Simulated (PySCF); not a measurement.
# CH6B2O: core binding energies at several levels of theory

How much do the core binding energies of CH6B2O (`BOBC`) depend on the level of theory, and what does each level cost?

The runs use PySCF 2.14.0, with density-fitted response routines of our own; the level of theory stands in each step. All values are computed, except where a source is named. Atoms count from 0, in the outputs and in this text.

## Step 1: The molecule as given

10 atoms, charge 0, multiplicity 1; geometry from: GFN2-xTB. The atoms were then displaced at random by about 0.01 Å, so the start is not that level's minimum.

Bonds of the start (Å): B0–O1 1.33, O1–B2 1.32, B2–C3 1.55, B0–H4 1.16, B0–H5 1.16, B2–H6 1.18, C3–H7 1.10, C3–H8 1.09, C3–H9 1.12.

## Step 2: Relaxing the molecule at PBE0-D3(BJ)/def2-SVP

The job: settings as JSON, then the geometry in Å.

```
{"job": {"xc": "PBE0", "basis": "def2-SVP", "d3": "d3bj", "grid": 1, "shake": 0.01, "kind": "geom"}, "charge": 0, "multiplicity": 1}
B      2.042720    -0.360650     0.215770
O      0.886740     0.190340    -0.138190
B     -0.276610     0.695940    -0.485700
C     -1.565230    -0.152540    -0.353350
H      2.398230    -0.228260     1.313700
H      2.658700    -0.914990    -0.592420
H     -0.281010     1.805070    -0.886120
H     -2.070980    -0.246820    -1.322230
H     -1.428140    -1.149080     0.060110
H     -2.313980     0.340060     0.314550
```

Command:

```bash
$ OMP_NUM_THREADS=1 python probes_run.py task.json out
```

One launch serves the whole session: the jobs run in the order shown.

Standard output:

```text
step   0  E = -166.37934373  max force = 0.023782
step   1  E = -166.38380154  max force = 0.005117
step   2  E = -166.38382081  max force = 0.002155
step   3  E = -166.38389062  max force = 0.000750
step   4  E = -166.38390333  max force = 0.000200
optimisation converged
```

Run time: 10 s. Hardware: 1 thread of Arm Neoverse V1, shared host; peak memory 0.35 GiB.

Step by step:

```
step  energy from step 0 (eV)  largest force component (eV/Å)
   0                   0.0000                          1.2229
   1                  -0.1213                          0.2631
   2                  -0.1218                          0.1108
   3                  -0.1237                          0.0386
   4                  -0.1241                          0.0103
```

Close pairs (by a distance rule), those that changed most:

```
 bond  before (Å)  after (Å)  change (Å)
B0–H5       1.158      1.211      +0.053
B0–H4       1.162      1.211      +0.049
B2–H6       1.179      1.214      +0.035
O1–B2       1.315      1.342      +0.027
B2–C3       1.549      1.565      +0.016
C3–H9       1.118      1.103      -0.014
C3–H8       1.088      1.099      +0.012
C3–H7       1.097      1.104      +0.007
```

The end geometry stands in the next job.

```
                         at the end point                 value
rotational constants (GHz, main isotopes)  29.904, 4.138, 3.846
                        dipole moment (D)                  0.83
```

## Step 3: Core-electron binding energies: SCAN, X2C

The job: settings as JSON, then the geometry in Å.

```
{"job": {"kind": "xps"}, "charge": 0, "multiplicity": 1}
B      2.231594    -0.387610     0.237608
O      1.056999     0.134421    -0.108633
B     -0.130028     0.651699    -0.462469
C     -1.452259    -0.174274    -0.328057
H      2.614438    -0.251345     1.378302
H      2.874815    -0.982529    -0.598334
H     -0.120371     1.787523    -0.890443
H     -1.922209    -0.280524    -1.321134
H     -1.313819    -1.173830     0.108237
H     -2.180576     0.387229     0.281577
```

With the program's defaults for keys left out, this is: delta-SCF UKS SCAN, pcX-2 on the ionised atom, pcseg-1 elsewhere, spin-free X2C.

Standard output:

```text
ground state, core basis on atom 0 (B), 117 functions
  cycle   1  E = -166.59524669  |g| = 6.44e-01
  cycle   2  E = -166.35332699  |g| = 1.26e+00
  cycle   3  E = -166.67376754  |g| = 2.09e-01
  cycle   4  E = -166.68344799  |g| = 3.61e-02
  cycle   5  E = -166.68380116  |g| = 1.06e-02
  cycle   6  E = -166.68383031  |g| = 4.28e-03
  cycle   7  E = -166.68383436  |g| = 9.45e-04
  cycle   8  E = -166.68383436  |g| = 2.19e-04
  E(ground) = -166.69231788 Eh
hole in B 1s of atom 0
  cycle   1  E = -159.04254236  |g| = 1.15e+00
  cycle   2  E = -157.37702464  |g| = 1.82e+00
  cycle   3  E = -159.21610053  |g| = 5.93e-01
  cycle   4  E = -159.42769732  |g| = 1.87e-01
  cycle   5  E = -159.43116325  |g| = 1.78e-01
  cycle   6  E = -159.44391278  |g| = 4.64e-02
  cycle   7  E = -159.44509475  |g| = 1.57e-02
  cycle   8  E = -159.44538462  |g| = 1.14e-02
  cycle   9  E = -159.44555290  |g| = 7.62e-03
  cycle  10  E = -159.44565073  |g| = 2.49e-03
  cycle  11  E = -159.44566451  |g| = 9.06e-04
  cycle  12  E = -159.44566623  |g| = 3.14e-04
  E(ion) = -159.45372186 Eh   <S^2> = 0.8866   hole on atom = 1.000   binding energy = 196.972 eV
ground state, core basis on atom 1 (O), 117 functions
  cycle   1  E = -166.72036783  |g| = 1.17e-01
  cycle   2  E = -166.71662123  |g| = 1.65e-01
  cycle   3  E = -166.72101709  |g| = 4.43e-02
  cycle   4  E = -166.72135231  |g| = 2.23e-03
  cycle   5  E = -166.72135335  |g| = 5.03e-04
  cycle   6  E = -166.72135354  |g| = 1.98e-04
  E(ground) = -166.72447928 Eh
hole in O 1s of atom 1
  cycle   1  E = -146.07985967  |g| = 2.23e+00
  cycle   2  E = -145.72251751  |g| = 2.14e+00
  cycle   3  E = -146.86270925  |g| = 3.61e-01
  cycle   4  E = -146.89402991  |g| = 1.19e-01
  cycle   5  E = -146.90117023  |g| = 3.77e-02
  cycle   6  E = -146.90190457  |g| = 5.78e-03
  cycle   7  E = -146.90191851  |g| = 2.09e-03
  cycle   8  E = -146.90192136  |g| = 6.29e-04
  cycle   9  E = -146.90192115  |g| = 1.54e-04
  E(ion) = -146.90525085 Eh   <S^2> = 0.7612   hole on atom = 1.000   binding energy = 539.309 eV
ground state, core basis on atom 2 (B), 117 functions
  cycle   1  E = -166.68179557  |g| = 1.31e-01
  cycle   2  E = -166.67340957  |g| = 2.44e-01
  cycle   3  E = -166.68451566  |g| = 1.39e-02
  cycle   4  E = -166.68454578  |g| = 7.68e-03
  cycle   5  E = -166.68456160  |g| = 8.35e-04
  cycle   6  E = -166.68456116  |g| = 2.07e-04
  E(ground) = -166.69290836 Eh
hole in B 1s of atom 2
  cycle   1  E = -159.04538962  |g| = 1.16e+00
  cycle   2  E = -157.29369871  |g| = 1.89e+00
  cycle   3  E = -159.25995961  |g| = 5.24e-01
  cycle   4  E = -159.43817568  |g| = 1.50e-01
  cycle   5  E = -159.44250799  |g| = 1.25e-01
  cycle   6  E = -159.44805702  |g| = 4.62e-02
  cycle   7  E = -159.44898453  |g| = 1.43e-02
  cycle   8  E = -159.44913112  |g| = 6.06e-03
  cycle   9  E = -159.44917641  |g| = 4.24e-03
  cycle  10  E = -159.44920623  |g| = 2.15e-03
  cycle  11  E = -159.44921666  |g| = 5.86e-04
  cycle  12  E = -159.44921641  |g| = 2.44e-04
  E(ion) = -159.45758119 Eh   <S^2> = 0.8208   hole on atom = 1.000   binding energy = 196.883 eV
ground state, core basis on atom 3 (C), 117 functions
  cycle   1  E = -166.68836155  |g| = 5.70e-02
  cycle   2  E = -166.68830696  |g| = 2.12e-02
  cycle   3  E = -166.68827735  |g| = 2.45e-02
  cycle   4  E = -166.68840969  |g| = 4.92e-03
  cycle   5  E = -166.68841443  |g| = 1.28e-04
  E(ground) = -166.69543084 Eh
hole in C 1s of atom 3
  cycle   1  E = -155.46502945  |g| = 1.50e+00
  cycle   2  E = -154.98513470  |g| = 1.67e+00
  cycle   3  E = -155.97099865  |g| = 3.47e-01
  cycle   4  E = -155.98464031  |g| = 2.99e-01
  cycle   5  E = -156.01941831  |g| = 4.48e-02
  cycle   6  E = -156.02005464  |g| = 1.32e-02
  cycle   7  E = -156.02013448  |g| = 5.63e-03
  cycle   8  E = -156.02015660  |g| = 1.00e-03
  cycle   9  E = -156.02015786  |g| = 4.44e-04
  E(ion) = -156.02586344 Eh   <S^2> = 0.7661   hole on atom = 1.000   binding energy = 290.334 eV
```

Run time: 16 s. Hardware: 1 thread of Arm Neoverse V1, shared host; peak memory 0.39 GiB.

The holes in one table. −ε is the ground-state orbital energy:

```
     hole  stands for                environment          ΔSCF (eV)  −ε (eV)   ⟨S²⟩
B1s on B0          B0     boron bonded to O, 2 H  196.97 (doubtful)    181.0  0.887
O1s on O1          O1       oxygen bonded to 2 B             539.31    517.6  0.761
B1s on B2          B2    boron bonded to C, O, H             196.88    181.0  0.821
C1s on C3          C3  methyl carbon bonded to B             290.33    273.1  0.766
```

Doubtful: the ion did not converge, its hole moved, or its ⟨S²⟩ is well above 0.75.

## Step 4: Core-electron binding energies: B3LYP, X2C

Settings changed since step 3:

```diff
@@ -1,2 +1,2 @@
-{"job": {"kind": "xps"}, "charge": 0, "multiplicity": 1}
+{"job": {"kind": "xps", "xc": "B3LYP"}, "charge": 0, "multiplicity": 1}
 B      2.231594    -0.387610     0.237608
```

With the program's defaults for keys left out, this is: delta-SCF UKS B3LYP, pcX-2 on the ionised atom, pcseg-1 elsewhere, spin-free X2C.

Standard output:

```text
ground state, core basis on atom 0 (B), 117 functions
  cycle   1  E = -166.70979195  |g| = 6.27e-01
  cycle   2  E = -166.53055728  |g| = 1.15e+00
  cycle   3  E = -166.78635265  |g| = 1.25e-01
  cycle   4  E = -166.78960258  |g| = 3.58e-02
  cycle   5  E = -166.78992824  |g| = 5.29e-03
  cycle   6  E = -166.78993568  |g| = 1.70e-03
  cycle   7  E = -166.78993649  |g| = 2.10e-04
  E(ground) = -166.79004164 Eh
hole in B 1s of atom 0
  cycle   1  E = -159.13219011  |g| = 1.15e+00
  cycle   2  E = -157.67139361  |g| = 1.75e+00
  cycle   3  E = -159.35155414  |g| = 5.37e-01
  cycle   4  E = -159.52428484  |g| = 1.45e-01
  cycle   5  E = -159.53041339  |g| = 1.16e-01
  cycle   6  E = -159.53523784  |g| = 3.91e-02
  cycle   7  E = -159.53594533  |g| = 1.05e-02
  cycle   8  E = -159.53604379  |g| = 4.69e-03
  cycle   9  E = -159.53610446  |g| = 2.29e-03
  cycle  10  E = -159.53614008  |g| = 9.03e-04
  cycle  11  E = -159.53614400  |g| = 2.83e-04
  E(ion) = -159.53621086 Eh   <S^2> = 0.7958   hole on atom = 1.000   binding energy = 197.387 eV
ground state, core basis on atom 1 (O), 117 functions
  cycle   1  E = -166.82213628  |g| = 7.06e-02
  cycle   2  E = -166.82170336  |g| = 6.14e-02
  cycle   3  E = -166.82213702  |g| = 3.63e-02
  cycle   4  E = -166.82235236  |g| = 2.11e-03
  cycle   5  E = -166.82235439  |g| = 2.59e-04
  E(ground) = -166.82227136 Eh
hole in O 1s of atom 1
  cycle   1  E = -146.19402368  |g| = 2.24e+00
  cycle   2  E = -145.95046200  |g| = 2.10e+00
  cycle   3  E = -146.99124988  |g| = 2.76e-01
  cycle   4  E = -147.01019438  |g| = 7.44e-02
  cycle   5  E = -147.01270061  |g| = 2.11e-02
  cycle   6  E = -147.01291112  |g| = 2.55e-03
  cycle   7  E = -147.01291375  |g| = 8.10e-04
  cycle   8  E = -147.01291417  |g| = 2.12e-04
  E(ion) = -147.01282240 Eh   <S^2> = 0.7565   hole on atom = 1.000   binding energy = 539.043 eV
ground state, core basis on atom 2 (B), 117 functions
  cycle   1  E = -166.78942806  |g| = 7.71e-02
  cycle   2  E = -166.78745539  |g| = 1.26e-01
  cycle   3  E = -166.79029066  |g| = 8.75e-03
  cycle   4  E = -166.79030355  |g| = 3.24e-03
  cycle   5  E = -166.79030605  |g| = 3.12e-04
  E(ground) = -166.79049588 Eh
hole in B 1s of atom 2
  cycle   1  E = -159.13489627  |g| = 1.16e+00
  cycle   2  E = -157.63738440  |g| = 1.81e+00
  cycle   3  E = -159.40213623  |g| = 4.52e-01
  cycle   4  E = -159.53576861  |g| = 9.51e-02
  cycle   5  E = -159.53935985  |g| = 5.88e-02
  cycle   6  E = -159.54061262  |g| = 2.58e-02
  cycle   7  E = -159.54088165  |g| = 8.59e-03
  cycle   8  E = -159.54093079  |g| = 3.08e-03
  cycle   9  E = -159.54095165  |g| = 1.33e-03
  cycle  10  E = -159.54096011  |g| = 5.66e-04
  cycle  11  E = -159.54096155  |g| = 1.45e-04
  E(ion) = -159.54117700 Eh   <S^2> = 0.7753   hole on atom = 1.000   binding energy = 197.264 eV
ground state, core basis on atom 3 (C), 117 functions
  cycle   1  E = -166.79247649  |g| = 4.27e-02
  cycle   2  E = -166.79242710  |g| = 2.20e-02
  cycle   3  E = -166.79243382  |g| = 2.18e-02
  cycle   4  E = -166.79252322  |g| = 3.10e-03
  cycle   5  E = -166.79252451  |g| = 2.17e-04
  E(ground) = -166.79266373 Eh
hole in C 1s of atom 3
  cycle   1  E = -155.57110036  |g| = 1.51e+00
  cycle   2  E = -155.21400855  |g| = 1.61e+00
  cycle   3  E = -156.09052333  |g| = 2.68e-01
  cycle   4  E = -156.10599064  |g| = 1.86e-01
  cycle   5  E = -156.11880773  |g| = 2.22e-02
  cycle   6  E = -156.11900268  |g| = 4.13e-03
  cycle   7  E = -156.11901322  |g| = 1.73e-03
  cycle   8  E = -156.11901629  |g| = 4.87e-04
  E(ion) = -156.11923209 Eh   <S^2> = 0.7590   hole on atom = 1.000   binding energy = 290.439 eV
```

Run time: 15 s. Hardware: 1 thread of Arm Neoverse V1, shared host; peak memory 0.44 GiB.

Binding energies by hole, beside the orbital energy of the ground state; the difference holds orbital relaxation and, for a density functional, its self-interaction error:

```
     hole  stands for                environment  ΔSCF (eV)  −ε (eV)   ⟨S²⟩
B1s on B0          B0     boron bonded to O, 2 H     197.39    184.7  0.796
O1s on O1          O1       oxygen bonded to 2 B     539.04    521.9  0.756
B1s on B2          B2    boron bonded to C, O, H     197.26    184.6  0.775
C1s on C3          C3  methyl carbon bonded to B     290.44    276.4  0.759
```

## Step 5: Core holes by ΔSCF: PBE0, X2C

Settings changed since step 4:

```diff
@@ -1,2 +1,2 @@
-{"job": {"kind": "xps", "xc": "B3LYP"}, "charge": 0, "multiplicity": 1}
+{"job": {"kind": "xps", "xc": "PBE0"}, "charge": 0, "multiplicity": 1}
 B      2.231594    -0.387610     0.237608
```

With the program's defaults for keys left out, this is: delta-SCF UKS PBE0, pcX-2 on the ionised atom, pcseg-1 elsewhere, spin-free X2C.

Standard output:

```text
ground state, core basis on atom 0 (B), 117 functions
  cycle   1  E = -166.49607492  |g| = 5.57e-01
  cycle   2  E = -166.39096405  |g| = 9.29e-01
  cycle   3  E = -166.55790091  |g| = 9.39e-02
  cycle   4  E = -166.55970963  |g| = 2.78e-02
  cycle   5  E = -166.55990608  |g| = 3.61e-03
  cycle   6  E = -166.55990902  |g| = 1.10e-03
  cycle   7  E = -166.55990900  |g| = 1.56e-04
  E(ground) = -166.56003814 Eh
hole in B 1s of atom 0
  cycle   1  E = -158.92832973  |g| = 1.16e+00
  cycle   2  E = -157.62782373  |g| = 1.66e+00
  cycle   3  E = -159.15656476  |g| = 5.20e-01
  cycle   4  E = -159.32216665  |g| = 1.24e-01
  cycle   5  E = -159.32813403  |g| = 8.90e-02
  cycle   6  E = -159.33101743  |g| = 3.51e-02
  cycle   7  E = -159.33163539  |g| = 1.15e-02
  cycle   8  E = -159.33180183  |g| = 6.19e-03
  cycle   9  E = -159.33194681  |g| = 3.35e-03
  cycle  10  E = -159.33202777  |g| = 1.05e-03
  cycle  11  E = -159.33203120  |g| = 3.45e-04
  E(ion) = -159.33213182 Eh   <S^2> = 0.8316   hole on atom = 1.000   binding energy = 196.681 eV
ground state, core basis on atom 1 (O), 117 functions
  cycle   1  E = -166.59349723  |g| = 9.21e-02
  cycle   2  E = -166.59323279  |g| = 5.04e-02
  cycle   3  E = -166.59327437  |g| = 4.89e-02
  cycle   4  E = -166.59367334  |g| = 1.30e-03
  cycle   5  E = -166.59367288  |g| = 1.48e-04
  E(ground) = -166.59363536 Eh
hole in O 1s of atom 1
  cycle   1  E = -145.98012319  |g| = 2.24e+00
  cycle   2  E = -145.84482570  |g| = 1.99e+00
  cycle   3  E = -146.78376728  |g| = 2.55e-01
  cycle   4  E = -146.80061236  |g| = 6.26e-02
  cycle   5  E = -146.80234712  |g| = 1.78e-02
  cycle   6  E = -146.80249384  |g| = 2.15e-03
  cycle   7  E = -146.80249653  |g| = 7.77e-04
  cycle   8  E = -146.80249656  |g| = 2.11e-04
  E(ion) = -146.80244729 Eh   <S^2> = 0.7576   hole on atom = 1.000   binding energy = 538.546 eV
ground state, core basis on atom 2 (B), 117 functions
  cycle   1  E = -166.55945645  |g| = 8.63e-02
  cycle   2  E = -166.55770019  |g| = 1.23e-01
  cycle   3  E = -166.56040814  |g| = 1.20e-02
  cycle   4  E = -166.56043406  |g| = 2.89e-03
  cycle   5  E = -166.56043635  |g| = 2.53e-04
  E(ground) = -166.56063914 Eh
hole in B 1s of atom 2
  cycle   1  E = -158.93112119  |g| = 1.17e+00
  cycle   2  E = -157.62670175  |g| = 1.71e+00
  cycle   3  E = -159.20765546  |g| = 4.34e-01
  cycle   4  E = -159.33206590  |g| = 8.01e-02
  cycle   5  E = -159.33521597  |g| = 3.74e-02
  cycle   6  E = -159.33597150  |g| = 1.22e-02
  cycle   7  E = -159.33609930  |g| = 5.09e-03
  cycle   8  E = -159.33616412  |g| = 3.54e-03
  cycle   9  E = -159.33618560  |g| = 2.56e-03
  cycle  10  E = -159.33620409  |g| = 5.94e-04
  cycle  11  E = -159.33620451  |g| = 1.95e-04
  E(ion) = -159.33643408 Eh   <S^2> = 0.7942   hole on atom = 1.000   binding energy = 196.581 eV
ground state, core basis on atom 3 (C), 117 functions
  cycle   1  E = -166.56272699  |g| = 5.79e-02
  cycle   2  E = -166.56269518  |g| = 1.83e-02
  cycle   3  E = -166.56265169  |g| = 2.40e-02
  cycle   4  E = -166.56275901  |g| = 1.77e-03
  cycle   5  E = -166.56276027  |g| = 1.29e-04
  E(ground) = -166.56293766 Eh
hole in C 1s of atom 3
  cycle   1  E = -155.36265066  |g| = 1.51e+00
  cycle   2  E = -155.12714914  |g| = 1.49e+00
  cycle   3  E = -155.88511703  |g| = 2.50e-01
  cycle   4  E = -155.90118416  |g| = 1.53e-01
  cycle   5  E = -155.90985166  |g| = 1.90e-02
  cycle   6  E = -155.91000209  |g| = 3.53e-03
  cycle   7  E = -155.91001140  |g| = 1.72e-03
  cycle   8  E = -155.91001447  |g| = 5.21e-04
  cycle   9  E = -155.91001470  |g| = 9.33e-05
  E(ion) = -155.91024818 Eh   <S^2> = 0.7619   hole on atom = 1.000   binding energy = 289.874 eV
```

Wall time 15 s (1 thread of Arm Neoverse V1, shared host); peak memory 0.44 GiB.

The holes in one table. −ε is the ground-state orbital energy:

```
     hole  stands for                environment  ΔSCF (eV)  −ε (eV)   ⟨S²⟩
B1s on B0          B0     boron bonded to O, 2 H     196.68    185.6  0.832
O1s on O1          O1       oxygen bonded to 2 B     538.55    524.1  0.758
B1s on B2          B2    boron bonded to C, O, H     196.58    185.5  0.794
C1s on C3          C3  methyl carbon bonded to B     289.87    277.8  0.762
```

## Step 6: Core-electron binding energies: PBE, X2C

Settings changed since step 5:

```diff
@@ -1,2 +1,2 @@
-{"job": {"kind": "xps", "xc": "PBE0"}, "charge": 0, "multiplicity": 1}
+{"job": {"kind": "xps", "xc": "PBE"}, "charge": 0, "multiplicity": 1}
 B      2.231594    -0.387610     0.237608
```

With the program's defaults for keys left out, this is: delta-SCF UKS PBE, pcX-2 on the ionised atom, pcseg-1 elsewhere, spin-free X2C.

Standard output:

```text
ground state, core basis on atom 0 (B), 117 functions
  cycle   1  E = -166.43623215  |g| = 6.79e-01
  cycle   2  E = -165.99287613  |g| = 1.60e+00
  cycle   3  E = -166.52314367  |g| = 2.47e-01
  cycle   4  E = -166.53661400  |g| = 6.03e-02
  cycle   5  E = -166.53749579  |g| = 1.61e-02
  cycle   6  E = -166.53756993  |g| = 5.83e-03
  cycle   7  E = -166.53757906  |g| = 1.14e-03
  cycle   8  E = -166.53758017  |g| = 2.45e-04
  E(ground) = -166.53774542 Eh
hole in B 1s of atom 0
  cycle   1  E = -158.91824195  |g| = 1.16e+00
  cycle   2  E = -156.98358203  |g| = 1.98e+00
  cycle   3  E = -159.07409013  |g| = 6.41e-01
  cycle   4  E = -159.29878449  |g| = 2.68e-01
  cycle   5  E = -159.30217473  |g| = 2.56e-01
  cycle   6  E = -159.32929492  |g| = 5.67e-02
  cycle   7  E = -159.33089414  |g| = 1.20e-02
  cycle   8  E = -159.33098044  |g| = 5.86e-03
  cycle   9  E = -159.33101330  |g| = 2.42e-03
  cycle  10  E = -159.33102641  |g| = 8.17e-04
  cycle  11  E = -159.33102778  |g| = 2.75e-04
  E(ion) = -159.33116156 Eh   <S^2> = 0.8218   hole on atom = 1.000   binding energy = 196.101 eV
ground state, core basis on atom 1 (O), 117 functions
  cycle   1  E = -166.56989019  |g| = 1.17e-01
  cycle   2  E = -166.56841519  |g| = 1.00e-01
  cycle   3  E = -166.56865879  |g| = 9.48e-02
  cycle   4  E = -166.57021298  |g| = 5.22e-03
  cycle   5  E = -166.57022314  |g| = 9.13e-04
  cycle   6  E = -166.57022237  |g| = 2.82e-04
  E(ground) = -166.57017542 Eh
hole in O 1s of atom 1
  cycle   1  E = -145.95999185  |g| = 2.26e+00
  cycle   2  E = -145.29242801  |g| = 2.40e+00
  cycle   3  E = -146.72920115  |g| = 3.98e-01
  cycle   4  E = -146.76480586  |g| = 1.91e-01
  cycle   5  E = -146.78366581  |g| = 4.86e-02
  cycle   6  E = -146.78475910  |g| = 7.11e-03
  cycle   7  E = -146.78478183  |g| = 2.38e-03
  cycle   8  E = -146.78478413  |g| = 2.88e-04
  E(ion) = -146.78472504 Eh   <S^2> = 0.7563   hole on atom = 1.000   binding energy = 538.390 eV
ground state, core basis on atom 2 (B), 117 functions
  cycle   1  E = -166.53670281  |g| = 1.03e-01
  cycle   2  E = -166.53050411  |g| = 2.02e-01
  cycle   3  E = -166.53796582  |g| = 2.26e-02
  cycle   4  E = -166.53805228  |g| = 7.95e-03
  cycle   5  E = -166.53807147  |g| = 9.09e-04
  cycle   6  E = -166.53807128  |g| = 1.84e-04
  E(ground) = -166.53833633 Eh
hole in B 1s of atom 2
  cycle   1  E = -158.92063943  |g| = 1.18e+00
  cycle   2  E = -156.87786342  |g| = 2.04e+00
  cycle   3  E = -159.11254795  |g| = 5.75e-01
  cycle   4  E = -159.31008137  |g| = 2.27e-01
  cycle   5  E = -159.31279890  |g| = 2.28e-01
  cycle   6  E = -159.33250994  |g| = 5.58e-02
  cycle   7  E = -159.33402255  |g| = 1.60e-02
  cycle   8  E = -159.33416230  |g| = 4.13e-03
  cycle   9  E = -159.33417634  |g| = 1.28e-03
  cycle  10  E = -159.33417855  |g| = 5.19e-04
  cycle  11  E = -159.33417883  |g| = 1.82e-04
  E(ion) = -159.33447635 Eh   <S^2> = 0.7912   hole on atom = 1.000   binding energy = 196.027 eV
ground state, core basis on atom 3 (C), 117 functions
  cycle   1  E = -166.54063720  |g| = 7.26e-02
  cycle   2  E = -166.54047254  |g| = 3.33e-02
  cycle   3  E = -166.54013807  |g| = 5.34e-02
  cycle   4  E = -166.54068801  |g| = 6.06e-03
  cycle   5  E = -166.54069725  |g| = 5.61e-04
  cycle   6  E = -166.54069846  |g| = 1.22e-04
  E(ground) = -166.54091371 Eh
hole in C 1s of atom 3
  cycle   1  E = -155.35011146  |g| = 1.52e+00
  cycle   2  E = -154.54632190  |g| = 1.91e+00
  cycle   3  E = -155.82928198  |g| = 3.99e-01
  cycle   4  E = -155.82738481  |g| = 4.23e-01
  cycle   5  E = -155.89902120  |g| = 5.52e-02
  cycle   6  E = -155.90010582  |g| = 2.06e-02
  cycle   7  E = -155.90034278  |g| = 3.68e-03
  cycle   8  E = -155.90035163  |g| = 5.27e-04
  cycle   9  E = -155.90035202  |g| = 1.53e-04
  E(ion) = -155.90065199 Eh   <S^2> = 0.7598   hole on atom = 1.000   binding energy = 289.536 eV
```

Run time: 9.6 s. Hardware: 1 thread of Arm Neoverse V1, shared host; peak memory 0.44 GiB.

Binding energies by hole, beside the orbital energy of the ground state; the difference holds orbital relaxation and, for a density functional, its self-interaction error:

```
     hole  stands for                environment  ΔSCF (eV)  −ε (eV)   ⟨S²⟩
B1s on B0          B0     boron bonded to O, 2 H     196.10    178.0  0.822
O1s on O1          O1       oxygen bonded to 2 B     538.39    511.8  0.756
B1s on B2          B2    boron bonded to C, O, H     196.03    177.9  0.791
C1s on C3          C3  methyl carbon bonded to B     289.54    268.6  0.760
```

(Continued in part 2 of 2.)
